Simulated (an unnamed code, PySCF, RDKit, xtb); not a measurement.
**Which structure has the formula C2H2F3Ga?**

Given the formula C2H2F3Ga and nothing else, which arrangement of the atoms is the most stable in the gas at 298.15 K, and what are its properties?

The funnel: GFN2-xTB relaxations, single points with a density functional, relaxations at PBE0-D3(BJ)/def2-SVP, harmonic vibrations, and a last energy at a higher level. All values are calculated.

7 further runs of the same task are left out: 7 set aside as unsound or not needed.

**1. Candidates**

All bonding patterns within simple valence rules are listed by program: one Lewis structure each, at most two rings and one unusual centre or charged pair. O–O, O–halogen and N–halogen bonds and N–N–N chains are not drawn. That gives 51 candidates.

c006 [CH][C](F)(F)[GaH][F] (triplet); c023 FC[C](F)(F)[Ga]; c058 FC(F)(F)[C][GaH2] (triplet); c107 [F][Ga]1[CH2][C]1(F)F; c140 F[C@@H]1[C@H](F)[Ga]1[F]; c154 F[C@H]1[C@H](F)[Ga]1[F]; c165 [CH][GaH][C](F)(F)F (triplet); c185 F[C][C@H](F)[GaH][F] (triplet); c203 F[C][C](F)(F)[GaH2] (triplet); c205 FC[C](F)(F)[Ga] (triplet); c255 FC(F)(F)[CH-][GaH+]; c263 [CH2-][Ga+][C](F)(F)F; c279 FC(F)[C@H](F)[Ga]; c290 F[C-]([GaH+])C(F)F; c348 FC[C][Ga]([F])[F] (triplet); c401 [F][GaH][C]C(F)F (triplet); c408 F[C][Ga]([F])[CH2]F; c426 [CH][C](F)(F)[GaH][F]; c439 [CH][Ga]([F])[CH](F)F (triplet); c442 C=[C](F)[Ga]([F])[F]; c447 F/C=[CH]\[Ga]([F])[F]; c454 [F][GaH][C]C(F)F; c500 F/C=[C](/F)[GaH][F]; c502 F[C][CH2][Ga]([F])[F] (triplet); c503 F[CH-][Ga+][CH](F)F; c549 F[C@@H]1[CH+][Ga-]1([F])[F]; c551 F[C][C@H](F)[GaH][F]; c590 [CH][C@H](F)[Ga]([F])[F] (triplet); c598 [CH][GaH][C](F)(F)F; c635 F[C@@H]1[GaH][C]1(F)F; c646 F/C=[C](\F)[GaH][F]; c661 F[C][C](F)(F)[GaH2]; c687 F[C][GaH][CH](F)F; c694 FC[C][Ga]([F])[F]; c697 FC(F)(F)[CH2][Ga] (triplet); c711 [F][Ga+][CH-]C(F)F; c727 F/C=[CH]/[Ga]([F])[F]; c732 F[C][Ga]([F])[CH2]F (triplet); c766 F[C][GaH][CH](F)F (triplet); c772 [F][GaH][CH]=C(F)F; and 11 more.

Candidates are built by distance geometry, with a force field where one applies, in up to four conformers (letters a to d). 6 starts with atoms placed at random are added, to find patterns that the rules miss.

**2. Cheap relaxation of all starts**

All 109 starts are relaxed the same way. One of them, c006a (enumerated, embedded by distance geometry), in full:

Contents of start.xyz:

```xyz
8
c006a
C     -1.567048     2.672778    -1.138383
C     -1.766253     1.331306    -0.489967
F     -2.972356     1.174679     0.073989
F     -0.682052     1.054808     0.340361
F     -0.160801    -0.995527    -2.704249
Ga    -1.642065    -0.354297    -1.639243
H     -1.553503     3.455301    -0.321347
H     -2.057350    -1.572346    -0.893394
```

On the command line:

```console
$ xtb start.xyz --gfn 2 --opt --uhf 2
```

Standard output (excerpt; [...] marks lines left out):

```text
* xtb version 6.7.1
[...]
          :  # basis functions                  32          :
[...]
          :  # electrons                        34          :
[...]
          :  Hamiltonian                  GFN2-xTB          :
[...]
          :  net charge                          0          :
          :  unpaired electrons                  2          :
[...]
   *** convergence criteria satisfied after 14 iterations ***
[...]
   *** GEOMETRY OPTIMIZATION CONVERGED AFTER 67 ITERATIONS ***
[...]
   *** convergence criteria satisfied after 3 iterations ***
[...]
         ::                     SUMMARY                     ::
         :::::::::::::::::::::::::::::::::::::::::::::::::::::
         :: total energy             -20.604546168554 Eh    ::
         :: gradient norm              0.000616520301 Eh/a0 ::
         :: HOMO-LUMO gap              2.382190872658 eV    ::
         ::.................................................::
         :: SCC energy               -20.713734320051 Eh    ::
         :: -> isotropic ES            0.046943434028 Eh    ::
         :: -> anisotropic ES          0.001043937349 Eh    ::
         :: -> anisotropic XC         -0.001631844891 Eh    ::
         :: -> dispersion             -0.004794547734 Eh    ::
         :: repulsion energy           0.109188151497 Eh    ::
         :: add. restraining           0.000000000000 Eh    ::
         :: total charge               0.000000000019 e     ::
         :::::::::::::::::::::::::::::::::::::::::::::::::::::
[...]
        18        1.0000           -0.3462454              -9.4218 (HOMO)
        19                         -0.2587015              -7.0396 (LUMO)
[...]
          | TOTAL ENERGY              -20.604546168554 Eh   |
          | GRADIENT NORM               0.000616520301 Eh/α |
          | HOMO-LUMO GAP               2.382190872658 eV   |
           -------------------------------------------------
[...]
```

**3. The minima found**

109 of the 109 relaxations converged; 41 ended on a minimum already found. 68 distinct structures remain, the lowest 22 here:

```csv
label,start,SMILES after,spin,energy (kcal/mol),note
c764,random,[CH2][C]([F])[F].[F][Ga] ‡,singlet,-7.6,fell apart
c107a,drawn,[CH2][C]([F])[F].[F][Ga] ‡,singlet,-0.7,fell apart
c140a,drawn,[F][CH][CH][F].[F][Ga] ‡,singlet,-0.2,fell apart
c968b,drawn,[F][CH][CH][Ga]([F])[F] ‡,singlet,0.0,bonds changed
c154a,drawn,[F][CH][CH][F].[F][Ga] ‡,singlet,1.1,fell apart
c442b,drawn,C=[C](F)[Ga]([F])[F],singlet,1.6,
c727a,drawn,F/C=[CH]/[Ga]([F])[F],singlet,2.4,
c426a,drawn,[CH][C][F].[F][GaH][F] ‡,singlet,23.3,fell apart
c402,random,[CH][C][Ga]([F])[F].[FH] ‡,singlet,25.7,loosely bound
c871a,drawn,FC(F)(F)[CH2][Ga],singlet,32.9,
c023a,drawn,FC[C](F)(F)[Ga],singlet,35.2,
c454b,drawn,[F][GaH][CH]=C(F)F,singlet,35.5,bonds changed
c757,random,[CH][C][F].[FH].[F][Ga] ‡,singlet,37.4,fell apart
c279a,drawn,FC(F)[C@H](F)[Ga],singlet,38.4,
c816b,drawn,FC[C-](F)[Ga+][F],singlet,38.4,
c279b,drawn,FC(F)[C@H](F)[Ga],singlet,39.0,
c500b,drawn,F/C=[C](/F)[GaH][F],singlet,39.2,
c711b,drawn,[F][Ga+][CH-]C(F)F,singlet,39.6,
c816a,drawn,FC[C-](F)[Ga+][F],singlet,39.7,
c023b,drawn,FC[C](F)(F)[Ga],singlet,40.6,
c551b,drawn,[F][CH][C]([F])[GaH][F] ‡,singlet,45.4,bonds changed
c646a,drawn,F/C=[C](\F)[GaH][F],singlet,46.8,
```

‡ marks the bonded skeleton alone, with all bonds drawn single: no Lewis structure was assigned that passes a check against the bond lengths.

GFN2-xTB has no spin polarisation, so it can't rank spin states and is rough for open shells.

**4. Single points on the low minima**

A choice of the minima (the low ones first, few conformers of a pattern, up to a cap) and the lowest that fell apart get a single point at r2SCAN-D4/def2-SVP on the tight-binding geometry, and one at HF/STO-3G for comparison. The lowest singlets are also tried as triplets at the same geometry (label ending in t). The first, c968b:

Contents of input.yaml:

```yaml
crystal:
  periodic: [false, false, false]
  atoms:
    - symbol: C
      position_ang: [-2.263698, -0.873647, -2.495655]
    - symbol: C
      position_ang: [-3.179497, -1.125587, -1.584764]
    - symbol: F
      position_ang: [-2.818234, -1.073109, -0.287348]
    - symbol: F
      position_ang: [0.429651, 0.956157, -1.879515]
    - symbol: F
      position_ang: [0.252415, -1.587315, -0.470213]
    - symbol: Ga
      position_ang: [-0.509140, -0.491286, -1.592135]
    - symbol: H
      position_ang: [-2.463402, -0.878017, -3.553109]
    - symbol: H
      position_ang: [-4.225321, -1.374654, -1.715650]
basis:
  gaussian: {orbitals: def2-SVP}
hamiltonian: {xc: {name: r2SCAN}, dispersion: d4}
scf: {lower_state_search: off}
output: {orbitals: {seedname: orbitals}}
```

On the command line:

```console
$ dft run input.yaml --threads 2 --pin off --max-ram 4350MiB --events-out events.jsonl --progress --plain --runs-dir runs
```

Standard output (excerpt; [...] marks lines left out):

```text
Warning: RAYON_NUM_THREADS=2 ignored (pool sized by the plan → 2); use --threads N
Functional definition: r2SCAN
  name "r2SCAN"
[...]
1231 factors; their error is unknown
[...]
mean field -62617.09445100 eV, -2301.1357776832 hartree, gradient 8.1e-6 eV, S^2 0.000000; 0 other end points of the search recorded, 0 dependent functions left out
reference -62617.09446347 eV, -2301.1357781414 hartree; 36, 36 occupied and 76, 76 virtual orbitals, 1231 factors
Total energy: -62617.13373440 eV, -2301.1372213214 hartree
Checks for a lower state left out: stability, starts, cluster_reference, orbital_swaps, neighbouring_geometries, increment
```

Run time: 2.7 s. Hardware: 2 threads of Intel Xeon Platinum 8259CL at 2.50GHz (Skylake/Cascade Lake), shared host.

Relative energies in kcal/mol, each column from its lowest structure that stays in one piece:

```csv
label,SMILES,spin,GFN2-xTB,HF/STO-3G,r2SCAN-D4/def2-SVP
c727a,F/C=[CH]/[Ga]([F])[F],singlet,2.4,0.0,0.0
c968b,[F][CH][CH][Ga]([F])[F] ‡,singlet,0.0,0.0,2.1
c442b,C=[C](F)[Ga]([F])[F],singlet,1.6,7.5,6.1
c402,[CH][C][Ga]([F])[F].[FH] ‡,singlet,25.7,31.8,23.0
c764,[CH2][C]([F])[F].[F][Ga] ‡,singlet,-7.6,43.0,26.3
c727at,F/C=[CH]/[Ga]([F])[F],triplet,–,–,95.1
c442bt,C=[C](F)[Ga]([F])[F],triplet,–,–,98.4
```

‡ marks the bonded skeleton alone, with all bonds drawn single: no Lewis structure was assigned that passes a check against the bond lengths.

**5. Patterns that tight binding lost**

Some ordinary bonding patterns rearranged or fell apart under GFN2-xTB. Their starts are relaxed at r2SCAN-D4/def2-SVP instead (label ending in r). The first, c107ar:

Contents of input.yaml:

```yaml
crystal:
  periodic: [false, false, false]
  atoms:
    - {symbol: C, position_ang: [-1.771125, 0.653846, -0.331548]}
    - {symbol: C, position_ang: [-0.793219, 0.620492, -1.431145]}
    - {symbol: F, position_ang: [-3.677901, 2.199132, -0.982201]}
    - {symbol: F, position_ang: [-0.472233, 1.932003, -1.800978]}
    - {symbol: F, position_ang: [0.365599, -0.058650, -1.027465]}
    - {symbol: Ga, position_ang: [-2.669953, 0.826980, -1.777120]}
    - {symbol: H, position_ang: [-1.311889, 1.009753, 0.671504]}
    - {symbol: H, position_ang: [-2.209388, -0.344756, -0.126341]}
basis:
  gaussian:
    orbitals: def2-SVP
hamiltonian:
  xc: {name: r2SCAN}
  dispersion: d4
scf:
  lower_state_search: "off"
relax:
  f_tol: 0.01
output: {orbitals: {seedname: orbitals}}
```

On the command line:

```console
$ dft run input.yaml --threads 2 --pin off --max-ram 4350MiB --events-out events.jsonl --progress --plain --runs-dir runs
```

Standard output (excerpt; [...] marks lines left out):

```text
Warning: RAYON_NUM_THREADS=2 ignored (pool sized by the plan → 2); use --threads N
[...]
Functional definition: r2SCAN
  name "r2SCAN"
[...]
1231 factors; their error is unknown
[...]
mean field -62611.29702975 eV, -2300.9227263818 hartree, gradient 3.4e-6 eV, S^2 0.000000; 0 other end points of the search recorded, 0 dependent functions left out
[...]
reference -62611.29703999 eV, -2300.9227267581 hartree; 36, 36 occupied and 76, 76 virtual orbitals, 1231 factors
[...]
Atom 4 at    -0.147384    -0.253922    -1.811767 Å, force     0.001342    -0.003412    -0.001009 eV/Å
Atom 5 at    -2.718743     1.359762    -1.449323 Å, force    -0.004421     0.002428    -0.002282 eV/Å
Atom 6 at    -1.126156     0.979819     0.896211 Å, force    -0.001051     0.002140     0.000315 eV/Å
Atom 7 at    -1.863199    -0.471242     0.084431 Å, force     0.002566     0.001984    -0.000363 eV/Å
Dipole moment:    -0.077548    -0.109480     0.176564 e Å
Checks for a lower state left out: stability, starts, cluster_reference, orbital_swaps, neighbouring_geometries, increment
```

Wall time 53 s (2 threads of Intel Xeon Platinum 8259CL at 2.50GHz (Skylake/Cascade Lake), shared host).

Energies at r2SCAN-D4/def2-SVP after that relaxation, from the lowest structure of the screen (which was not relaxed at this level):

```csv
label,SMILES,spin,energy (kcal/mol)
c107ar,[F][Ga]1[CH2][C]1(F)F,singlet,63.6
c140ar,[F][CH]1[CH]2[F][Ga]12[F] ‡,singlet,78.0
```

‡ marks the bonded skeleton alone, with all bonds drawn single: no Lewis structure was assigned that passes a check against the bond lengths.

**6. Third filter: density-functional geometries**

3 candidates are relaxed at PBE0-D3(BJ)/def2-SVP (chosen among the lowest in one piece). The first, c727a:

Contents of input.yaml:

```yaml
crystal:
  periodic: [false, false, false]
  atoms:
    - {symbol: C, position_ang: [-2.644473, 1.675662, -0.766416]}
    - {symbol: C, position_ang: [-2.106061, 0.508764, -0.457071]}
    - {symbol: F, position_ang: [-3.877355, 1.997163, -0.385665]}
    - {symbol: F, position_ang: [0.542792, 1.438789, -2.030271]}
    - {symbol: F, position_ang: [0.686926, -1.261476, -0.840110]}
    - {symbol: Ga, position_ang: [-0.250999, 0.185058, -1.106115]}
    - {symbol: H, position_ang: [-2.168877, 2.465850, -1.337203]}
    - {symbol: H, position_ang: [-2.626472, -0.245011, 0.115738]}
basis:
  gaussian:
    orbitals: def2-SVP
total_charge: 0
hamiltonian:
  xc: pbe0
  dispersion: d3bj
scf:
  lower_state_search: off
relax:
  f_tol: 0.003
```

On the command line:

```console
$ dft run input.yaml --threads 2 --pin off --max-ram 4350MiB --events-out events.jsonl --progress --plain --runs-dir runs
```

Standard output (excerpt; [...] marks lines left out):

```text
Warning: RAYON_NUM_THREADS=2 ignored (pool sized by the plan → 2); use --threads N
[...]
Functional definition: PBE0
  name "PBE0"
[...]
1199 factors; integrals over basis functions are off by at most 2.3e-4 eV
[...]
mean field -62604.91742036 eV, -2300.6882800610 hartree, gradient 2.2e-6 eV, S^2 0.000000; 0 other end points of the search recorded, 0 dependent functions left out
[...]
Atom 4 at     0.667880    -1.240697    -0.841794 Å, force     0.000036     0.000093     0.000072 eV/Å
Atom 5 at    -0.288046     0.192373    -1.093842 Å, force    -0.000431    -0.000686     0.000433 eV/Å
Atom 6 at    -2.167234     2.473751    -1.342424 Å, force    -0.001212     0.000720     0.000184 eV/Å
Atom 7 at    -2.625322    -0.236845     0.111946 Å, force     0.000815    -0.000897     0.000094 eV/Å
Dipole moment:    -0.431672     0.114692     0.132853 e Å
Checks for a lower state left out: stability, starts, cluster_reference, orbital_swaps, neighbouring_geometries, increment
```

It took 27 s on 2 threads of Intel Xeon Platinum 8259CL at 2.50GHz (Skylake/Cascade Lake), shared host.

Energy change by step (eV): 0.0000, -0.0644, -0.0758, -0.0762, -0.0753, -0.0769, -0.0770.

After the run. Bond lengths: C1–C2 1.335 Å, C1–F3 1.321 Å, C2–Ga6 1.907 Å, F4–Ga6 1.747 Å, F5–Ga6 1.741 Å, C1–H7 1.096 Å, C2–H8 1.094 Å. Angles: C1–C2–Ga6 117.9°, C2–C1–F3 122.9°, C2–Ga6–F4 119.8°, C2–Ga6–F5 126.6°, F4–Ga6–F5 113.6°, C1–C2–H8 119.1°, Ga6–C2–H8 123.0°, C2–C1–H7 125.1°, F3–C1–H7 112.0°.

**7. After refinement**

```csv
label,spin,r2SCAN-D4/def2-SVP (kcal/mol),"PBE0-D3(BJ)/def2-SVP, relaxed (kcal/mol)",time
c727a,singlet,0.0,0.0,27 s
c968b,singlet,2.1,0.2,62 s
c442b,singlet,6.1,5.5,26 s
```

c727a: Bond lengths: C1–C2 1.335 Å, C1–F3 1.321 Å, C2–Ga6 1.907 Å, F4–Ga6 1.747 Å, F5–Ga6 1.741 Å, C1–H7 1.096 Å, C2–H8 1.094 Å. Angles: C1–C2–Ga6 117.9°, C2–C1–F3 122.9°, C2–Ga6–F4 119.8°, C2–Ga6–F5 126.6°, F4–Ga6–F5 113.6°, C1–C2–H8 119.1°, Ga6–C2–H8 123.0°, C2–C1–H7 125.1°, F3–C1–H7 112.0°.

c968b: Bond lengths: C1–C2 1.332 Å, C2–F3 1.323 Å, C1–Ga6 1.916 Å, F4–Ga6 1.745 Å, F5–Ga6 1.741 Å, C1–H7 1.093 Å, C2–H8 1.097 Å. Angles: C1–C2–F3 123.0°, C2–C1–Ga6 123.4°, C1–Ga6–F4 120.8°, C1–Ga6–F5 127.1°, F4–Ga6–F5 112.1°, C1–C2–H8 125.3°, F3–C2–H8 111.7°, C2–C1–H7 117.0°, Ga6–C1–H7 119.6°.

c442b: Bond lengths: C1–C2 1.333 Å, C2–F3 1.335 Å, C2–Ga6 1.939 Å, F4–Ga6 1.744 Å, F5–Ga6 1.739 Å, C1–H7 1.094 Å, C1–H8 1.092 Å. Angles: C1–C2–F3 121.1°, C1–C2–Ga6 121.3°, F3–C2–Ga6 117.6°, C2–Ga6–F4 118.5°, C2–Ga6–F5 127.3°, F4–Ga6–F5 114.3°, C2–C1–H7 121.3°, C2–C1–H8 119.7°, H7–C1–H8 119.1°.

**8. Are they minima? Harmonic frequencies**

The lowest few in one piece go on as finalists. Harmonic vibrations at PBE0-D3(BJ)/def2-SVP test each finalist and give the zero-point energy and the thermal terms. The first, c727a:

Contents of input.yaml:

```yaml
crystal:
  periodic: [false, false, false]
  atoms:
    - symbol: C
      position_ang: [-2.637336, 1.667993, -0.766307]
    - symbol: C
      position_ang: [-2.063734, 0.498761, -0.470987]
    - symbol: F
      position_ang: [-3.862274, 1.981987, -0.384534]
    - symbol: F
      position_ang: [0.531548, 1.427476, -2.019171]
    - symbol: F
      position_ang: [0.667880, -1.240697, -0.841794]
    - symbol: Ga
      position_ang: [-0.288046, 0.192373, -1.093842]
    - symbol: H
      position_ang: [-2.167234, 2.473751, -1.342424]
    - symbol: H
      position_ang: [-2.625322, -0.236845, 0.111946]
basis:
  gaussian:
    orbitals: def2-SVP
phonons: {}
scf:
  lower_state_search: "off"
hamiltonian:
  xc: pbe0
  dispersion: d3bj
```

On the command line:

```console
$ dft run input.yaml --threads 2 --pin off --max-ram 4350MiB --events-out events.jsonl --progress --plain --runs-dir runs
```

Standard output (excerpt; [...] marks lines left out):

```text
Warning: RAYON_NUM_THREADS=2 ignored (pool sized by the plan → 2); use --threads N
Functional definition: PBE0
  name "PBE0"
[...]
1199 factors; integrals over basis functions are off by at most 2.5e-4 eV
[...]
mean field -62604.99353165 eV, -2300.6910770995 hartree, gradient 2.4e-6 eV, S^2 0.000000; 0 other end points of the search recorded, 0 dependent functions left out
[...]
Atom 6 at    -2.167234     2.473751    -1.342424 Å, force    -0.001210     0.000723     0.000184 eV/Å
Atom 7 at    -2.625322    -0.236845     0.111946 Å, force     0.000820    -0.000894     0.000090 eV/Å
Dipole moment:    -0.431674     0.114693     0.132854 e Å
Vibrations: 69.69 81.10 170.53 195.18 248.16 255.54 387.38 691.98 738.35 772.97 836.15 997.14 1140.88 1212.90 1354.74 1705.97 3207.65 3220.44 cm⁻¹, zero-point energy 1.071641 eV
Checks for a lower state left out: stability, starts, cluster_reference, orbital_swaps, neighbouring_geometries, increment
```

Run time: 2.3 min. Hardware: 2 threads of Intel Xeon Platinum 8259CL at 2.50GHz (Skylake/Cascade Lake), shared host.

**9. Thermal terms of the finalists**

At 298.15 K and 1 atm, ideal gas, rigid rotor and harmonic oscillator:

```csv
label,SMILES,spin,point group,lowest mode (cm⁻¹),zero-point (kcal/mol),G − E (kcal/mol)
c727a,F/C=[CH]/[Ga]([F])[F],singlet,Cs,70,24.7,3.8
c968b,[F][CH][CH][Ga]([F])[F] ‡,singlet,Cs,36,24.8,3.6
c442b,C=[C](F)[Ga]([F])[F],singlet,Cs,54,24.3,3.4
```

‡ marks the bonded skeleton alone, with all bonds drawn single: no Lewis structure was assigned that passes a check against the bond lengths.

**10. The final energy**

Single points at CCSD(T)/def2-SVP + MP2/def2-TZVPP - MP2/def2-SVP on the refined geometries decide the order.

c727a, CCSD(T)/def2-SVP:

Contents of input.yaml:

```yaml
basis:
  gaussian: {orbitals: def2-SVP}
crystal:
  periodic: [false, false, false]
  atoms:
    - {symbol: C, position_ang: [-2.637336, 1.667993, -0.766307]}
    - {symbol: C, position_ang: [-2.063734, 0.498761, -0.470987]}
    - {symbol: F, position_ang: [-3.862274, 1.981987, -0.384534]}
    - {symbol: F, position_ang: [0.531548, 1.427476, -2.019171]}
    - {symbol: F, position_ang: [0.667880, -1.240697, -0.841794]}
    - {symbol: Ga, position_ang: [-0.288046, 0.192373, -1.093842]}
    - {symbol: H, position_ang: [-2.167234, 2.473751, -1.342424]}
    - {symbol: H, position_ang: [-2.625322, -0.236845, 0.111946]}
correlation: {method: ccsd_t, frozen_orbitals: {F: 1, H: 0, C: 1, Ga: 9}}
```

On the command line:

```console
$ dft run input.yaml --threads 2 --pin off --max-ram 4350MiB --events-out events.jsonl --progress --plain --runs-dir runs
```

Standard output (excerpt; [...] marks lines left out):

```text
Warning: RAYON_NUM_THREADS=2 ignored (pool sized by the plan → 2); use --threads N
Functional definition: HF
  name "HF"
[...]
1098 factors; integrals over basis functions are off by at most 1.1e-3 eV
[...]
mean field -62531.28923773 eV, -2297.9824942563 hartree, gradient 8.8e-7 eV, S^2 0.000000; 0 other end points of the search recorded, 0 dependent functions left out
14 core orbitals not correlated: weight in the atoms' cores, before any rotation towards them, 1.000 or more for the frozen orbitals, at most 0.000 for the correlated occupied ones
reference -62531.28923773 eV, -2297.9824942563 hartree; 22, 22 occupied and 76, 76 virtual orbitals, 1098 factors
second order -27.76365441 eV of doubles, -0.00000000 eV of singles
cycle   1  -27.15696337 eV  change    6.1e-1 eV  update   1.4e-1
[...]
cycle   9  -28.02891372 eV  change    5.8e-6 eV  update   4.0e-5
perturbative correction -0.72209652 eV, -0.0265365576 hartree
Total energy: -62560.04024796 eV, -2299.0390743942 hartree
```

Wall time 17 s (2 threads of Intel Xeon Platinum 8259CL at 2.50GHz (Skylake/Cascade Lake), shared host); peak memory 0.61 GiB.

**11. c727a at MP2/def2-TZVPP**

Contents of input.yaml:

```yaml
crystal:
  periodic: [false, false, false]
  atoms:
    - symbol: C
      position_ang: [-2.637336, 1.667993, -0.766307]
    - symbol: C
      position_ang: [-2.063734, 0.498761, -0.470987]
    - symbol: F
      position_ang: [-3.862274, 1.981987, -0.384534]
    - symbol: F
      position_ang: [0.531548, 1.427476, -2.019171]
    - symbol: F
      position_ang: [0.667880, -1.240697, -0.841794]
    - symbol: Ga
      position_ang: [-0.288046, 0.192373, -1.093842]
    - symbol: H
      position_ang: [-2.167234, 2.473751, -1.342424]
    - symbol: H
      position_ang: [-2.625322, -0.236845, 0.111946]
basis:
  gaussian: {orbitals: def2-TZVPP}
correlation: {method: mp2, frozen_orbitals: {F: 1, H: 0, C: 1, Ga: 9}}
```

On the command line:

```console
$ dft run input.yaml --threads 2 --pin off --max-ram 4350MiB --events-out events.jsonl --progress --plain --runs-dir runs
```

Standard output (excerpt; [...] marks lines left out):

```text
Warning: RAYON_NUM_THREADS=2 ignored (pool sized by the plan → 2); use --threads N
Functional definition: HF
  name "HF"
[...]
1493 factors; integrals over basis functions are off by at most 9.4e-4 eV
[...]
mean field -62550.83253185 eV, -2298.7006970684 hartree, gradient 9.5e-7 eV, S^2 0.000000; 0 other end points of the search recorded, 0 dependent functions left out
14 core orbitals not correlated: weight in the atoms' cores, before any rotation towards them, 1.000 or more for the frozen orbitals, at most 0.000 for the correlated occupied ones
reference -62550.83253185 eV, -2298.7006970684 hartree; 22, 22 occupied and 195, 195 virtual orbitals, 1493 factors
second order -34.85923562 eV of doubles, -0.00000000 eV of singles
Total energy: -62585.69176747 eV, -2299.9817503492 hartree
```

It took 7.2 s on 2 threads of Intel Xeon Platinum 8259CL at 2.50GHz (Skylake/Cascade Lake), shared host; peak memory 0.58 GiB.

[end of part 1 of 2]
